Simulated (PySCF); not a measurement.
# C3H10Si2: core binding energies at several levels of theory, part 3 of 4

PySCF 2.14.0. Atoms count from 0. The steps go on from the part before.

### Step 8. X-ray photoelectron lines: SCAN, X2C

Job settings and geometry (Å):

```
{"job": {"kind": "xps", "basis": "pcX-1"}, "charge": 0, "multiplicity": 1}
C     -2.591437     0.871564    -0.504915
Si    -1.594939    -0.392212     0.468054
C      0.226557     0.060765     0.491300
C      1.191962    -0.668767    -0.096949
Si     3.009019    -0.212628    -0.091180
H     -2.480466     1.875928    -0.068159
H     -3.662165     0.615883    -0.501169
H     -2.249262     0.912846    -1.550155
H     -1.722145    -1.751368    -0.146733
H     -2.111166    -0.451122     1.873366
H      0.518854     0.989118     1.006403
H      0.900703    -1.597381    -0.610782
H      3.177771     1.115487     0.572811
H      3.543270    -0.141383    -1.487424
H      3.813500    -1.237108     0.645898
```

Method: delta-SCF UKS SCAN, pcX-1 on the ionised atom, pcseg-1 elsewhere, spin-free X2C.

The program printed:

```text
ground state, core basis on atom 0 (C), 138 functions
  cycle   1  E = -700.25233567  |g| = 4.97e-01
  cycle   2  E = -700.19646792  |g| = 6.57e-01
  cycle   3  E = -700.31938531  |g| = 4.64e-02
  cycle   4  E = -700.31981316  |g| = 3.70e-02
  cycle   5  E = -700.32017511  |g| = 1.28e-02
  cycle   6  E = -700.32022195  |g| = 3.50e-03
  cycle   7  E = -700.32022631  |g| = 1.31e-03
  cycle   8  E = -700.32022738  |g| = 2.20e-04
  E(ground) = -700.38976520 Eh
hole in C 1s of atom 0
  cycle   1  E = -689.08954940  |g| = 1.50e+00
  cycle   2  E = -688.51530147  |g| = 1.72e+00
  cycle   3  E = -689.60479303  |g| = 3.40e-01
  cycle   4  E = -689.62750218  |g| = 2.19e-01
  cycle   5  E = -689.65475697  |g| = 7.14e-02
  cycle   6  E = -689.65731624  |g| = 2.79e-02
  cycle   7  E = -689.65776863  |g| = 4.27e-03
  cycle   8  E = -689.65778145  |g| = 1.84e-03
  cycle   9  E = -689.65778549  |g| = 6.37e-04
  cycle  10  E = -689.65778573  |g| = 2.79e-04
  E(ion) = -689.72599250 Eh   <S^2> = 0.7671   hole on atom = 1.000   binding energy = 290.176 eV
ground state, core basis on atom 1 (Si), 150 functions
  cycle   1  E = -700.41845335  |g| = 1.83e-01
  cycle   2  E = -700.41819173  |g| = 5.48e-02
  cycle   3  E = -700.41800627  |g| = 5.57e-02
  cycle   4  E = -700.41885254  |g| = 1.18e-02
  cycle   5  E = -700.41887896  |g| = 6.24e-03
  cycle   6  E = -700.41889061  |g| = 3.52e-04
  E(ground) = -700.44624616 Eh
hole in Si 1s of atom 1
  cycle   1  E = -631.50133616  |g| = 4.35e+00
  cycle   2  E = -631.57920225  |g| = 2.11e+00
  cycle   3  E = -632.09131682  |g| = 8.57e-01
  cycle   4  E = -632.41573135  |g| = 4.92e-01
  cycle   5  E = -632.54513751  |g| = 1.78e-01
  cycle   6  E = -632.56290910  |g| = 3.53e-02
  cycle   7  E = -632.56340803  |g| = 1.91e-02
  cycle   8  E = -632.56363717  |g| = 4.10e-03
  cycle   9  E = -632.56364620  |g| = 1.87e-03
  cycle  10  E = -632.56364811  |g| = 5.08e-04
  cycle  11  E = -632.56364828  |g| = 1.76e-04
  E(ion) = -632.59928645 Eh   <S^2> = 0.7522   hole on atom = 1.000   binding energy = 1846.210 eV
hole in Si 2p of atom 1
  cycle   1  E = -696.15705159  |g| = 1.23e+00
  cycle   2  E = -695.98369217  |g| = 1.11e+00
  cycle   3  E = -696.39225231  |g| = 3.79e-01
  cycle   4  E = -696.46153944  |g| = 2.01e-01
  cycle   5  E = -696.48293665  |g| = 5.29e-02
  cycle   6  E = -696.48446314  |g| = 1.75e-02
  cycle   7  E = -696.48464533  |g| = 4.77e-03
  cycle   8  E = -696.48465868  |g| = 1.49e-03
  cycle   9  E = -696.48465958  |g| = 6.20e-04
  cycle  10  E = -696.48465888  |g| = 1.79e-04
  E(ion) = -696.52344061 Eh   <S^2> = 0.7519   hole on atom = 1.002   binding energy = 106.745 eV
  2p3/2 = 106.527 eV   2p1/2 = 107.148 eV
ground state, core basis on atom 2 (C), 138 functions
  cycle   1  E = -700.32043876  |g| = 4.79e-02
  cycle   2  E = -700.31989614  |g| = 6.51e-02
  cycle   3  E = -700.32090915  |g| = 1.95e-02
  cycle   4  E = -700.32101987  |g| = 5.29e-03
  cycle   5  E = -700.32102708  |g| = 1.88e-03
  cycle   6  E = -700.32102881  |g| = 1.93e-04
  E(ground) = -700.39047355 Eh
hole in C 1s of atom 2
  cycle   1  E = -689.07222473  |g| = 1.51e+00
  cycle   2  E = -687.61226284  |g| = 2.10e+00
  cycle   3  E = -689.54290465  |g| = 4.38e-01
  cycle   4  E = -689.63348923  |g| = 2.12e-01
  cycle   5  E = -689.65386387  |g| = 1.41e-01
  cycle   6  E = -689.66433362  |g| = 1.55e-02
  cycle   7  E = -689.66453670  |g| = 6.42e-03
  cycle   8  E = -689.66458954  |g| = 4.10e-03
  cycle   9  E = -689.66461999  |g| = 2.58e-03
  cycle  10  E = -689.66463762  |g| = 1.14e-03
  cycle  11  E = -689.66463970  |g| = 5.45e-04
  cycle  12  E = -689.66464190  |g| = 2.05e-04
  E(ion) = -689.73265397 Eh   <S^2> = 0.8027   hole on atom = 1.000   binding energy = 290.014 eV
ground state, core basis on atom 3 (C), 138 functions
  cycle   1  E = -700.32016306  |g| = 5.89e-02
  cycle   2  E = -700.31643842  |g| = 1.29e-01
  cycle   3  E = -700.32099955  |g| = 6.77e-03
  cycle   4  E = -700.32101391  |g| = 2.95e-03
  cycle   5  E = -700.32101482  |g| = 9.46e-04
  cycle   6  E = -700.32101523  |g| = 1.92e-04
  E(ground) = -700.39050097 Eh
hole in C 1s of atom 3
  cycle   1  E = -689.07065744  |g| = 1.51e+00
  cycle   2  E = -687.42596707  |g| = 2.15e+00
  cycle   3  E = -689.48447919  |g| = 5.35e-01
  cycle   4  E = -689.59298893  |g| = 3.44e-01
  cycle   5  E = -689.65107183  |g| = 1.52e-01
  cycle   6  E = -689.66244487  |g| = 3.42e-02
  cycle   7  E = -689.66313954  |g| = 1.06e-02
  cycle   8  E = -689.66323246  |g| = 4.04e-03
  cycle   9  E = -689.66326305  |g| = 2.25e-03
  cycle  10  E = -689.66327934  |g| = 9.62e-04
  cycle  11  E = -689.66328221  |g| = 3.94e-04
  E(ion) = -689.73130797 Eh   <S^2> = 0.7973   hole on atom = 1.000   binding energy = 290.051 eV
ground state, core basis on atom 4 (Si), 150 functions
  cycle   1  E = -700.41786108  |g| = 1.84e-01
  cycle   2  E = -700.41657240  |g| = 8.29e-02
  cycle   3  E = -700.41434348  |g| = 1.18e-01
  cycle   4  E = -700.41834704  |g| = 1.40e-02
  cycle   5  E = -700.41839456  |g| = 5.06e-03
  cycle   6  E = -700.41840533  |g| = 3.96e-04
  E(ground) = -700.44583551 Eh
hole in Si 1s of atom 4
  cycle   1  E = -631.49685502  |g| = 4.35e+00
  cycle   2  E = -631.53348598  |g| = 2.11e+00
  cycle   3  E = -632.05238844  |g| = 8.71e-01
  cycle   4  E = -632.39071547  |g| = 5.20e-01
  cycle   5  E = -632.53863271  |g| = 1.71e-01
  cycle   6  E = -632.55481478  |g| = 4.10e-02
  cycle   7  E = -632.55554519  |g| = 1.97e-02
  cycle   8  E = -632.55578770  |g| = 3.76e-03
  cycle   9  E = -632.55579335  |g| = 2.18e-03
  cycle  10  E = -632.55579778  |g| = 4.92e-04
  E(ion) = -632.59149015 Eh   <S^2> = 0.7523   hole on atom = 1.000   binding energy = 1846.411 eV
hole in Si 2p of atom 4
  cycle   1  E = -696.15240304  |g| = 1.23e+00
  cycle   2  E = -695.98994805  |g| = 1.08e+00
  cycle   3  E = -696.37345697  |g| = 3.96e-01
  cycle   4  E = -696.45353417  |g| = 2.00e-01
  cycle   5  E = -696.47425628  |g| = 5.53e-02
  cycle   6  E = -696.47591816  |g| = 1.94e-02
  cycle   7  E = -696.47614136  |g| = 4.82e-03
  cycle   8  E = -696.47615181  |g| = 1.97e-03
  cycle   9  E = -696.47615526  |g| = 6.38e-04
  cycle  10  E = -696.47615636  |g| = 2.03e-04
  E(ion) = -696.51507349 Eh   <S^2> = 0.7520   hole on atom = 1.002   binding energy = 106.961 eV
  2p3/2 = 106.746 eV   2p1/2 = 107.366 eV
```

It took 38 s on 1 thread of Arm Neoverse V1, shared host; peak memory 0.53 GiB.

Binding energies by hole, beside the orbital energy of the ground state; the difference holds orbital relaxation and, for a density functional, its self-interaction error:

```csv
hole,stands for,environment,ΔSCF (eV; 2p as the shell's mean),−ε (eV),⟨S²⟩
C1s on C0,C0,methyl carbon bonded to Si,290.18,273.2,0.767
Si1s on Si1,Si1,"silicon bonded to 2 C, 2 H",1846.21,1793.2,0.752
Si2p on Si1,Si1,"silicon bonded to 2 C, 2 H",106.73,96.0,0.752
C1s on C2,C2,alkene CH,290.01,273.7,0.803
C1s on C3,C3,alkene CH,290.05,273.8,0.797
Si1s on Si4,Si4,"silicon bonded to C, 3 H",1846.41,1793.3,0.752
Si2p on Si4,Si4,"silicon bonded to C, 3 H",106.95,96.2,0.752
```

With the spin-orbit splitting: Si1 2p3/2 106.53, 2p1/2 107.15 eV; Si4 2p3/2 106.75, 2p1/2 107.37 eV. The table gives each 2p level as the mean over the whole 2p shell (two parts 2p3/2, one part 2p1/2), which differs a little from the single hole in the log.

### Step 9. Core-electron binding energies: SCAN, X2C

Same as in step 8 but for these lines:

```diff
@@ -1,2 +1,2 @@
-{"job": {"kind": "xps", "basis": "pcX-1"}, "charge": 0, "multiplicity": 1}
+{"job": {"kind": "xps", "basis": "def2-TZVP"}, "charge": 0, "multiplicity": 1}
 C     -2.591437     0.871564    -0.504915
```

Method: delta-SCF UKS SCAN, def2-TZVP on the ionised atom, pcseg-1 elsewhere, spin-free X2C.

The program printed:

```text
ground state, core basis on atom 0 (C), 145 functions
  cycle   1  E = -700.26797821  |g| = 5.07e-01
  cycle   2  E = -700.20758494  |g| = 6.74e-01
  cycle   3  E = -700.33783279  |g| = 4.87e-02
  cycle   4  E = -700.33830885  |g| = 3.89e-02
  cycle   5  E = -700.33871426  |g| = 1.30e-02
  cycle   6  E = -700.33876294  |g| = 3.23e-03
  cycle   7  E = -700.33876352  |g| = 1.34e-03
  cycle   8  E = -700.33876514  |g| = 3.09e-04
  E(ground) = -700.40851927 Eh
hole in C 1s of atom 0
  cycle   1  E = -689.10622876  |g| = 1.46e+00
  cycle   2  E = -688.57007618  |g| = 1.57e+00
  cycle   3  E = -689.58859576  |g| = 3.82e-01
  cycle   4  E = -689.62990115  |g| = 2.22e-01
  cycle   5  E = -689.65841839  |g| = 6.38e-02
  cycle   6  E = -689.66046319  |g| = 2.69e-02
  cycle   7  E = -689.66088117  |g| = 4.49e-03
  cycle   8  E = -689.66089697  |g| = 1.89e-03
  cycle   9  E = -689.66089962  |g| = 6.06e-04
  cycle  10  E = -689.66090083  |g| = 2.88e-04
  E(ion) = -689.72909398 Eh   <S^2> = 0.7659   hole on atom = 1.000   binding energy = 290.602 eV
ground state, core basis on atom 1 (Si), 147 functions
  cycle   1  E = -700.36674174  |g| = 4.22e-02
  cycle   2  E = -700.36658305  |g| = 3.97e-02
  cycle   3  E = -700.36684292  |g| = 1.92e-02
  cycle   4  E = -700.36695064  |g| = 3.77e-03
  cycle   5  E = -700.36695240  |g| = 7.78e-04
  cycle   6  E = -700.36695413  |g| = 3.04e-04
  E(ground) = -700.39521783 Eh
hole in Si 1s of atom 1
  cycle   1  E = -631.43115758  |g| = 2.95e+00
  cycle   2  E = -631.37468000  |g| = 1.75e+00
  cycle   3  E = -631.95105757  |g| = 7.79e-01
  cycle   4  E = -632.28433133  |g| = 3.90e-01
  cycle   5  E = -632.35892940  |g| = 1.57e-01
  cycle   6  E = -632.37344101  |g| = 2.75e-02
  cycle   7  E = -632.37383335  |g| = 1.25e-02
  cycle   8  E = -632.37392881  |g| = 3.08e-03
  cycle   9  E = -632.37393286  |g| = 1.81e-03
  cycle  10  E = -632.37393438  |g| = 4.77e-04
  E(ion) = -632.41010532 Eh   <S^2> = 0.7520   hole on atom = 1.000   binding energy = 1849.969 eV
hole in Si 2p of atom 1
  cycle   1  E = -696.10610895  |g| = 1.19e+00
  cycle   2  E = -695.87019758  |g| = 1.08e+00
  cycle   3  E = -696.31531198  |g| = 4.18e-01
  cycle   4  E = -696.40507072  |g| = 2.09e-01
  cycle   5  E = -696.42822667  |g| = 5.47e-02
  cycle   6  E = -696.42979028  |g| = 2.08e-02
  cycle   7  E = -696.43006364  |g| = 4.61e-03
  cycle   8  E = -696.43007483  |g| = 1.68e-03
  cycle   9  E = -696.43007680  |g| = 6.12e-04
  cycle  10  E = -696.43007732  |g| = 1.58e-04
  E(ion) = -696.47086680 Eh   <S^2> = 0.7519   hole on atom = 1.003   binding energy = 106.787 eV
  2p3/2 = 106.595 eV   2p1/2 = 107.206 eV
ground state, core basis on atom 2 (C), 145 functions
  cycle   1  E = -700.34041481  |g| = 2.58e-02
  cycle   2  E = -700.34023777  |g| = 3.61e-02
  cycle   3  E = -700.34054773  |g| = 1.19e-02
  cycle   4  E = -700.34058664  |g| = 2.82e-03
  cycle   5  E = -700.34059071  |g| = 6.47e-04
  cycle   6  E = -700.34059031  |g| = 2.25e-04
  E(ground) = -700.41030352 Eh
hole in C 1s of atom 2
  cycle   1  E = -689.09040755  |g| = 1.47e+00
  cycle   2  E = -687.62317236  |g| = 1.98e+00
  cycle   3  E = -689.50661506  |g| = 5.01e-01
  cycle   4  E = -689.64730906  |g| = 1.77e-01
  cycle   5  E = -689.65795524  |g| = 1.42e-01
  cycle   6  E = -689.66880164  |g| = 1.46e-02
  cycle   7  E = -689.66898200  |g| = 7.14e-03
  cycle   8  E = -689.66904787  |g| = 4.66e-03
  cycle   9  E = -689.66908057  |g| = 2.82e-03
  cycle  10  E = -689.66910315  |g| = 1.39e-03
  cycle  11  E = -689.66910901  |g| = 6.44e-04
  cycle  12  E = -689.66911012  |g| = 2.69e-04
  E(ion) = -689.73711251 Eh   <S^2> = 0.8018   hole on atom = 1.000   binding energy = 290.432 eV
ground state, core basis on atom 3 (C), 145 functions
  cycle   1  E = -700.34046866  |g| = 2.82e-02
  cycle   2  E = -700.33962734  |g| = 6.21e-02
  cycle   3  E = -700.34068152  |g| = 4.14e-03
  cycle   4  E = -700.34069027  |g| = 1.82e-03
  cycle   5  E = -700.34069082  |g| = 5.73e-04
  cycle   6  E = -700.34069085  |g| = 1.66e-04
  E(ground) = -700.41041945 Eh
hole in C 1s of atom 3
  cycle   1  E = -689.08895352  |g| = 1.47e+00
  cycle   2  E = -687.43152766  |g| = 2.02e+00
  cycle   3  E = -689.44673374  |g| = 5.90e-01
  cycle   4  E = -689.61674970  |g| = 2.99e-01
  cycle   5  E = -689.65268710  |g| = 1.67e-01
  cycle   6  E = -689.66690171  |g| = 3.47e-02
  cycle   7  E = -689.66763296  |g| = 1.03e-02
  cycle   8  E = -689.66772839  |g| = 4.48e-03
  cycle   9  E = -689.66776145  |g| = 2.40e-03
  cycle  10  E = -689.66778109  |g| = 1.25e-03
  cycle  11  E = -689.66778654  |g| = 5.25e-04
  cycle  12  E = -689.66778783  |g| = 2.28e-04
  E(ion) = -689.73578891 Eh   <S^2> = 0.7968   hole on atom = 1.000   binding energy = 290.471 eV
ground state, core basis on atom 4 (Si), 147 functions
  cycle   1  E = -700.36409445  |g| = 4.37e-02
  cycle   2  E = -700.36356352  |g| = 5.38e-02
  cycle   3  E = -700.36413973  |g| = 2.48e-02
  cycle   4  E = -700.36431328  |g| = 1.87e-03
  cycle   5  E = -700.36431623  |g| = 7.61e-04
  cycle   6  E = -700.36431461  |g| = 2.62e-04
  E(ground) = -700.39258471 Eh
hole in Si 1s of atom 4
  cycle   1  E = -631.42347891  |g| = 2.95e+00
  cycle   2  E = -631.15751575  |g| = 1.84e+00
  cycle   3  E = -631.83938434  |g| = 8.41e-01
  cycle   4  E = -632.24891397  |g| = 4.39e-01
  cycle   5  E = -632.34265850  |g| = 1.82e-01
  cycle   6  E = -632.36185279  |g| = 3.64e-02
  cycle   7  E = -632.36256040  |g| = 1.35e-02
  cycle   8  E = -632.36266865  |g| = 3.42e-03
  cycle   9  E = -632.36267460  |g| = 2.12e-03
  cycle  10  E = -632.36267682  |g| = 6.05e-04
  cycle  11  E = -632.36267837  |g| = 2.14e-04
  E(ion) = -632.39882661 Eh   <S^2> = 0.7521   hole on atom = 1.000   binding energy = 1850.204 eV
hole in Si 2p of atom 4
  cycle   1  E = -696.09761409  |g| = 1.18e+00
  cycle   2  E = -695.85309908  |g| = 1.07e+00
  cycle   3  E = -696.28346860  |g| = 4.45e-01
  cycle   4  E = -696.39111723  |g| = 2.14e-01
  cycle   5  E = -696.41469271  |g| = 6.19e-02
  cycle   6  E = -696.41670392  |g| = 2.34e-02
  cycle   7  E = -696.41704045  |g| = 5.28e-03
  cycle   8  E = -696.41705513  |g| = 2.24e-03
  cycle   9  E = -696.41705817  |g| = 7.49e-04
  cycle  10  E = -696.41705850  |g| = 1.77e-04
  E(ion) = -696.45783479 Eh   <S^2> = 0.7520   hole on atom = 1.003   binding energy = 107.070 eV
  2p3/2 = 106.858 eV   2p1/2 = 107.469 eV
```

It took 43 s on 1 thread of Arm Neoverse V1, shared host; peak memory 0.53 GiB.

Binding energies by hole, beside the orbital energy of the ground state; the difference holds orbital relaxation and, for a density functional, its self-interaction error:

```csv
hole,stands for,environment,ΔSCF (eV; 2p as the shell's mean),−ε (eV),⟨S²⟩
C1s on C0,C0,methyl carbon bonded to Si,290.60,273.3,0.766
Si1s on Si1,Si1,"silicon bonded to 2 C, 2 H",1849.97,1794.1,0.752
Si2p on Si1,Si1,"silicon bonded to 2 C, 2 H",106.80,96.0,0.752
C1s on C2,C2,alkene CH,290.43,273.7,0.802
C1s on C3,C3,alkene CH,290.47,273.8,0.797
Si1s on Si4,Si4,"silicon bonded to C, 3 H",1850.20,1794.2,0.752
Si2p on Si4,Si4,"silicon bonded to C, 3 H",107.06,96.2,0.752
```

With the spin-orbit splitting: Si1 2p3/2 106.60, 2p1/2 107.21 eV; Si4 2p3/2 106.86, 2p1/2 107.47 eV. The table gives each 2p level as the mean over the whole 2p shell (two parts 2p3/2, one part 2p1/2), which differs a little from the single hole in the log.

(Continued in part 4 of 4.)
